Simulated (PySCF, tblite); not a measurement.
# C₅H₁₆P₂Si: deprotonation, part 4 of 4

tblite 0.8.0 and PySCF 2.14.0. Atoms count from 0. The steps go on from the part before.

### Step 19. Single point (C₅H₁₅P₂Si−, C[SiH](C)P(C)[CH-]CP): M06-2X/ma-def2-SVP

Geometry: GFN2-xTB.

What the job is given:

```
{"job": {"kind": "sp", "xc": "M06-2X", "basis": "ma-def2-SVP", "grid": 3}, "charge": -1, "multiplicity": 1}
C     -3.344140    -0.283351     0.414268
Si    -1.551287    -0.541437    -0.227938
C     -1.032767    -2.296741     0.306672
P     -0.061628     0.859934     0.669830
C     -0.755044     2.415677    -0.177153
C      1.374584     0.293669    -0.176463
C      2.706308     0.678305     0.407510
P      3.673716    -0.784861    -0.156723
H     -3.353270    -0.142324     1.490649
H     -3.809011     0.588744    -0.035600
H     -3.965390    -1.144174     0.185949
H     -1.738030    -0.617648    -1.707488
H     -1.555911    -3.071463    -0.246460
H      0.033808    -2.413111     0.145829
H     -1.224602    -2.451299     1.364478
H     -0.627210     2.330865    -1.256731
H     -1.811163     2.542186     0.054194
H     -0.202018     3.287917     0.175188
H      1.324449     0.494843    -1.256752
H      2.669974     0.667048     1.500624
H      3.191665     1.613439     0.082972
H      4.998391    -0.283030    -0.186565
H      3.555362    -0.477406    -1.513209
```

Log:

```text
coarse grid: 82216 points
cycle   1  E = -1171.0406996453  dE =  6.676e-01  |g| = 5.391e-01  |ddm| = 5.185e+00
cycle   2  E = -1170.9955956221  dE =  4.510e-02  |g| = 6.747e-01  |ddm| = 6.002e+00
cycle   3  E = -1171.1344562030  dE = -1.389e-01  |g| = 1.176e-01  |ddm| = 4.857e+00
cycle   4  E = -1171.1379953902  dE = -3.539e-03  |g| = 4.097e-02  |ddm| = 2.593e-01
cycle   5  E = -1171.1385073619  dE = -5.120e-04  |g| = 5.841e-03  |ddm| = 1.731e-01
cycle   6  E = -1171.1385204370  dE = -1.308e-05  |g| = 2.626e-03  |ddm| = 4.088e-02
cycle   7  E = -1171.1385230630  dE = -2.626e-06  |g| = 6.325e-04  |ddm| = 1.631e-02
final grid: 275256 points
cycle   8  E = -1171.1380501053  dE = -6.357e-06  |g| = 2.219e-03  |ddm| = 3.152e-02
cycle   9  E = -1171.1380502427  dE = -1.374e-07  |g| = 2.232e-03  |ddm| = 7.635e-03
cycle  10  E = -1171.1380515906  dE = -1.348e-06  |g| = 2.183e-04  |ddm| = 4.050e-03
cycle  11  E = -1171.1380516035  dE = -1.290e-08  |g| = 1.361e-04  |ddm| = 8.443e-04
cycle  12  E = -1171.1380516098  dE = -6.329e-09  |g| = 3.304e-05  |ddm| = 5.442e-04
converged SCF energy = -1171.1380516098
```

It took 53 s on 1 thread of Intel Xeon Platinum 8488C, shared host; peak memory 0.79 GiB.

### Step 20. Deprotonation: M06-2X/ma-def2-SVP

This step combines the energies above: geometries from GFN2-xTB, zero-point and thermal terms from GFN2-xTB.

What the job is given:

```
{"job": {"kind": "ac", "level": {"xc": "M06-2X", "basis": "ma-def2-SVP", "grid": 3}}, "charge": 0, "multiplicity": 1}
C     -3.371598    -0.079989     0.315545
Si    -1.661366    -0.744181    -0.190536
C     -1.445389    -2.519639     0.458837
P     -0.114036     0.551729     0.817087
C     -0.363912     2.107597    -0.158839
C      1.384516    -0.112234    -0.074232
C      2.654089     0.615340     0.348817
P      4.146666    -0.127885    -0.490675
H     -3.455222    -0.017111     1.396674
H     -3.552469     0.911610    -0.087153
H     -4.162382    -0.731183    -0.041150
H     -1.572511    -0.758637    -1.669073
H     -2.248644    -3.159574     0.108870
H     -0.507804    -2.957290     0.130660
H     -1.454869    -2.538386     1.544883
H     -0.276711     1.928327    -1.229057
H     -1.354359     2.496484     0.064741
H      0.368940     2.853299     0.146081
H      1.470238    -1.172283     0.178187
H      1.243470    -0.032450    -1.156808
H      2.793449     0.516819     1.429499
H      2.589509     1.679562     0.110734
H      5.004147     0.928632    -0.187232
H      3.862777     0.400972    -1.750748
```

Output (the driver's rows laid out field by field):

```text
deprotonation site by site, M06-2X/ma-def2-SVP // GFN2-xTB

row 1
  formula                 C5H15P2Si
  charge                  -1
  multiplicity            1
  smiles                  C[SiH](C)P(C)CC[PH-]
  kept                    yes
  pieces                  1
  point_group             C1
  atom                    7
  element                 P
  electronic              1548.99
  enthalpy                1528.63
  free_energy             1497.33
  share_gas               0.9999

row 2
  formula                 C5H15P2Si
  charge                  -1
  multiplicity            1
  smiles                  C[Si-](C)P(C)CCP
  kept                    yes
  pieces                  1
  point_group             C1
  atom                    1
  element                 Si
  electronic              1570.47
  enthalpy                1550.98
  free_energy             1521.02
  share_gas               7.074e-05

row 3
  formula                 C5H15P2Si
  charge                  -1
  multiplicity            1
  smiles                  C[SiH](C)P(C)C[CH-]P
  kept                    yes
  pieces                  1
  point_group             C1
  atom                    6
  element                 C
  electronic              1646.98
  enthalpy                1613.02
  free_energy             1581.12
  share_gas               2.092e-15

row 4
  formula                 C5H15P2Si
  charge                  -1
  multiplicity            1
  smiles                  [CH2-][Si@H](C)P(C)CCP
  kept                    yes
  pieces                  1
  point_group             C1
  atom                    0
  element                 C
  electronic              1642.39
  enthalpy                1608.96
  free_energy             1580.68
  share_gas               2.499e-15

row 5
  formula                 C5H15P2Si
  charge                  -1
  multiplicity            1
  smiles                  C[SiH](C)P(C)[CH-]CP
  kept                    yes
  pieces                  1
  point_group             C1
  atom                    5
  element                 C
  electronic              1640.79
  enthalpy                1606.93
  free_energy             1574.54
  share_gas               2.974e-14
```

Wall time 5.6 min (1 thread of Intel Xeon Platinum 8488C, shared host); peak memory 0.79 GiB.

Energy needed to remove a proton (kJ/mol, gas phase, 298 K for the thermal columns):

```tsv
site	product	electronic	enthalpy	free energy
P7	C[SiH](C)P(C)CC[PH-]	1549.0	1528.6	1497.3
Si1	C[Si-](C)P(C)CCP	1570.5	1551.0	1521.0
C6	C[SiH](C)P(C)C[CH-]P	1647.0	1613.0	1581.1
C0	[CH2-][Si@H](C)P(C)CCP	1642.4	1609.0	1580.7
C5	C[SiH](C)P(C)[CH-]CP	1640.8	1606.9	1574.5
```

### Step 21. Single point (C5H16P2Si): M06-2X/3-21G

Geometry: GFN2-xTB.

Settings changed since step 20:

```diff
@@ -1,2 +1,2 @@
-{"job": {"kind": "ac", "level": {"xc": "M06-2X", "basis": "ma-def2-SVP", "grid": 3}}, "charge": 0, "multiplicity": 1}
+{"job": {"kind": "sp", "xc": "M06-2X", "basis": "3-21G", "grid": 3}, "charge": 0, "multiplicity": 1}
 C     -3.371598    -0.079989     0.315545
```

Log:

```text
coarse grid: 84688 points
cycle   1  E = -1166.0218833057  dE =  6.591e-03  |g| = 3.290e-01  |ddm| = 4.285e+00
cycle   2  E = -1166.0441799303  dE = -2.230e-02  |g| = 2.261e-01  |ddm| = 6.936e-01
cycle   3  E = -1166.0576132622  dE = -1.343e-02  |g| = 3.674e-02  |ddm| = 2.549e-01
cycle   4  E = -1166.0579767518  dE = -3.635e-04  |g| = 8.586e-03  |ddm| = 5.499e-02
cycle   5  E = -1166.0580012516  dE = -2.450e-05  |g| = 2.207e-03  |ddm| = 1.478e-02
cycle   6  E = -1166.0580026964  dE = -1.445e-06  |g| = 5.968e-04  |ddm| = 4.299e-03
final grid: 285064 points
cycle   7  E = -1166.0651875228  dE = -4.345e-05  |g| = 8.285e-03  |ddm| = 2.565e-02
cycle   8  E = -1166.0651895439  dE = -2.021e-06  |g| = 8.016e-03  |ddm| = 1.645e-02
cycle   9  E = -1166.0652062228  dE = -1.668e-05  |g| = 3.939e-04  |ddm| = 8.589e-03
cycle  10  E = -1166.0652062630  dE = -4.018e-08  |g| = 1.906e-04  |ddm| = 7.356e-04
cycle  11  E = -1166.0652062738  dE = -1.085e-08  |g| = 3.441e-05  |ddm| = 3.341e-04
cycle  12  E = -1166.0652062742  dE = -3.720e-10  |g| = 7.833e-06  |ddm| = 6.557e-05
converged SCF energy = -1166.0652062742
```

Run time: 19 s. Hardware: 1 thread of Intel Xeon Platinum 8488C, shared host; peak memory 0.6 GiB.

Energy -1166.065206 Eh. This run belongs to a set with a faulty input, which the set's summary names.

### Step 22. Single point (C₅H₁₅P₂Si−, C[SiH](C)P(C)CC[PH-]): M06-2X/3-21G

Geometry: GFN2-xTB.

What the job is given:

```
{"job": {"kind": "sp", "xc": "M06-2X", "basis": "3-21G", "grid": 3}, "charge": -1, "multiplicity": 1}
C     -3.388918    -0.109868     0.282852
Si    -1.631087    -0.711510    -0.181669
C     -1.468739    -2.505280     0.446198
P     -0.111054     0.559995     0.845774
C     -0.331001     2.112668    -0.145791
C      1.410638    -0.109667     0.004339
C      2.685070     0.640715     0.352352
P      4.128160    -0.062100    -0.593765
H     -3.489115    -0.014172     1.359503
H     -3.607444     0.859453    -0.153536
H     -4.146019    -0.806925    -0.061769
H     -1.614999    -0.760947    -1.665542
H     -2.295241    -3.123516     0.108965
H     -0.546715    -2.955982     0.094434
H     -1.451063    -2.530434     1.531839
H     -0.179459     1.920524    -1.206906
H     -1.330166     2.510871     0.023079
H      0.400789     2.846016     0.189916
H      1.514911    -1.154692     0.307575
H      1.252890    -0.088125    -1.079760
H      2.910909     0.529362     1.416760
H      2.581755     1.709556     0.138367
H      3.668775     0.408927    -1.790712
```

Log:

```text
coarse grid: 82216 points
cycle   1  E = -1165.3842756180  dE =  2.024e-02  |g| = 4.508e-01  |ddm| = 4.322e+00
cycle   2  E = -1165.4288610853  dE = -4.459e-02  |g| = 3.196e-01  |ddm| = 1.516e+00
cycle   3  E = -1165.4605761469  dE = -3.172e-02  |g| = 3.738e-02  |ddm| = 6.292e-01
cycle   4  E = -1165.4609388682  dE = -3.627e-04  |g| = 1.858e-02  |ddm| = 7.944e-02
cycle   5  E = -1165.4610473133  dE = -1.084e-04  |g| = 2.653e-03  |ddm| = 3.042e-02
cycle   6  E = -1165.4610499871  dE = -2.674e-06  |g| = 1.274e-03  |ddm| = 9.849e-03
final grid: 275256 points
cycle   7  E = -1165.4682585296  dE = -5.329e-05  |g| = 8.579e-03  |ddm| = 3.025e-02
cycle   8  E = -1165.4682599982  dE = -1.469e-06  |g| = 8.499e-03  |ddm| = 1.954e-02
cycle   9  E = -1165.4682789907  dE = -1.899e-05  |g| = 5.142e-04  |ddm| = 1.034e-02
cycle  10  E = -1165.4682790678  dE = -7.705e-08  |g| = 2.249e-04  |ddm| = 1.262e-03
cycle  11  E = -1165.4682790853  dE = -1.754e-08  |g| = 4.857e-05  |ddm| = 5.214e-04
cycle  12  E = -1165.4682790862  dE = -9.386e-10  |g| = 1.138e-05  |ddm| = 1.332e-04
converged SCF energy = -1165.4682790862
```

Wall time 19 s (1 thread of Intel Xeon Platinum 8488C, shared host); peak memory 0.6 GiB.

Energy -1165.468279 Eh. This run belongs to a set with a faulty input, which the set's summary names.

### Step 23. Single point (C5H15P2Si−, C[Si-](C)P(C)CCP): M06-2X/3-21G

Geometry: GFN2-xTB.

What the job is given:

```
{"job": {"kind": "sp", "xc": "M06-2X", "basis": "3-21G", "grid": 3}, "charge": -1, "multiplicity": 1}
C     -3.266479    -0.122892     0.293184
Si    -1.542164    -0.673840    -0.405288
C     -1.444398    -2.414860     0.441232
P     -0.129435     0.566387     0.885803
C     -0.369648     2.080999    -0.151690
C      1.360556    -0.117583     0.003940
C      2.642544     0.601211     0.398623
P      4.103122    -0.099941    -0.508953
H     -3.361343    -0.266763     1.369958
H     -3.462845     0.927798     0.082095
H     -4.053801    -0.702079    -0.188762
H     -2.172061    -3.080551    -0.022461
H     -0.462568    -2.867750     0.307328
H     -1.653338    -2.389446     1.511199
H     -0.398096     1.813235    -1.208874
H     -1.326349     2.522411     0.127513
H      0.413610     2.818896     0.037511
H      1.431531    -1.177331     0.269706
H      1.193285    -0.059715    -1.078113
H      2.825111     0.479133     1.471111
H      2.564276     1.671527     0.187184
H      4.941702     1.005934    -0.348128
H      3.706322     0.337354    -1.769777
```

Log:

```text
coarse grid: 82216 points
cycle   1  E = -1165.3876344113  dE =  1.288e-02  |g| = 4.374e-01  |ddm| = 4.426e+00
cycle   2  E = -1165.4273149150  dE = -3.968e-02  |g| = 3.263e-01  |ddm| = 1.267e+00
cycle   3  E = -1165.4572727325  dE = -2.996e-02  |g| = 3.931e-02  |ddm| = 4.685e-01
cycle   4  E = -1165.4576612990  dE = -3.886e-04  |g| = 1.640e-02  |ddm| = 8.613e-02
cycle   5  E = -1165.4577545880  dE = -9.329e-05  |g| = 1.834e-03  |ddm| = 3.118e-02
cycle   6  E = -1165.4577558999  dE = -1.312e-06  |g| = 8.497e-04  |ddm| = 6.350e-03
final grid: 275256 points
cycle   7  E = -1165.4649541123  dE = -4.657e-05  |g| = 7.696e-03  |ddm| = 2.864e-02
cycle   8  E = -1165.4649560590  dE = -1.947e-06  |g| = 7.471e-03  |ddm| = 1.570e-02
cycle   9  E = -1165.4649703005  dE = -1.424e-05  |g| = 3.222e-04  |ddm| = 8.103e-03
cycle  10  E = -1165.4649703296  dE = -2.907e-08  |g| = 2.073e-04  |ddm| = 8.963e-04
cycle  11  E = -1165.4649703426  dE = -1.306e-08  |g| = 3.597e-05  |ddm| = 3.918e-04
cycle  12  E = -1165.4649703431  dE = -4.477e-10  |g| = 8.771e-06  |ddm| = 8.788e-05
converged SCF energy = -1165.4649703431
```

Run time: 19 s. Hardware: 1 thread of Intel Xeon Platinum 8488C, shared host; peak memory 0.6 GiB.

Energy -1165.464970 Eh. This run belongs to a set with a faulty input, which the set's summary names.

### Step 24. Deprotonation: M06-2X/3-21G

This step combines the energies above: geometries from GFN2-xTB, zero-point and thermal terms from GFN2-xTB.

What the job is given:

```
{"job": {"kind": "ac", "level": {"xc": "M06-2X", "basis": "3-21G", "grid": 3}}, "charge": 0, "multiplicity": 1}
C     -3.371598    -0.079989     0.315545
Si    -1.661366    -0.744181    -0.190536
C     -1.445389    -2.519639     0.458837
P     -0.114036     0.551729     0.817087
C     -0.363912     2.107597    -0.158839
C      1.384516    -0.112234    -0.074232
C      2.654089     0.615340     0.348817
P      4.146666    -0.127885    -0.490675
H     -3.455222    -0.017111     1.396674
H     -3.552469     0.911610    -0.087153
H     -4.162382    -0.731183    -0.041150
H     -1.572511    -0.758637    -1.669073
H     -2.248644    -3.159574     0.108870
H     -0.507804    -2.957290     0.130660
H     -1.454869    -2.538386     1.544883
H     -0.276711     1.928327    -1.229057
H     -1.354359     2.496484     0.064741
H      0.368940     2.853299     0.146081
H      1.470238    -1.172283     0.178187
H      1.243470    -0.032450    -1.156808
H      2.793449     0.516819     1.429499
H      2.589509     1.679562     0.110734
H      5.004147     0.928632    -0.187232
H      3.862777     0.400972    -1.750748
```

Output (the driver's rows laid out field by field):

```text
deprotonation site by site, M06-2X/3-21G // GFN2-xTB

row 1
  formula                 C5H15P2Si
  charge                  -1
  multiplicity            1
  smiles                  C[SiH](C)P(C)CC[PH-]
  kept                    yes
  pieces                  1
  point_group             C1
  atom                    7
  element                 P
  electronic              1567.23
  enthalpy                1546.87
  free_energy             1515.57
  share_gas               0.9878

row 2
  formula                 C5H15P2Si
  charge                  -1
  multiplicity            1
  smiles                  C[Si-](C)P(C)CCP
  kept                    yes
  pieces                  1
  point_group             C1
  atom                    1
  element                 Si
  electronic              1575.92
  enthalpy                1556.44
  free_energy             1526.47
  share_gas               0.01216
```

Run time: 57 s. Hardware: 1 thread of Intel Xeon Platinum 8488C, shared host; peak memory 0.6 GiB.

**Diagnosis.** The input is at fault (the basis is minimal or nearly so), so its values are no properties of the molecule.

### Step 25. Outcome

The summary covers parts 1 to 4.

```
                                     quantity                               value
    strongest single infrared mode (GFN2-xTB)               2092 cm⁻¹, 280 km/mol
                 zero-point energy (GFN2-xTB)                      120.5 kcal/mol
 ΔH of deprotonation, P7 (M06-2X/ma-def2-SVP)                       1528.6 kJ/mol
ΔH of deprotonation, Si1 (M06-2X/ma-def2-SVP)                       1551.0 kJ/mol
 ΔH of deprotonation, C6 (M06-2X/ma-def2-SVP)                       1613.0 kJ/mol
 ΔH of deprotonation, C0 (M06-2X/ma-def2-SVP)                       1609.0 kJ/mol
 ΔH of deprotonation, C5 (M06-2X/ma-def2-SVP)                       1606.9 kJ/mol
                                         runs  0 failed, 1 ended on unsound input
```

In words: No mode is imaginary among the 66: a minimum at this level. The strongest single mode, at 2092 cm⁻¹, moves mainly H11. Unscaled tight-binding wavenumbers are off by several per cent, some by more. Its intensities can rank the bands wrongly. At M06-2X/ma-def2-SVP the ΔH of deprotonation runs from 1528.6 kJ/mol (P7) to 1613.0 kJ/mol (C6).
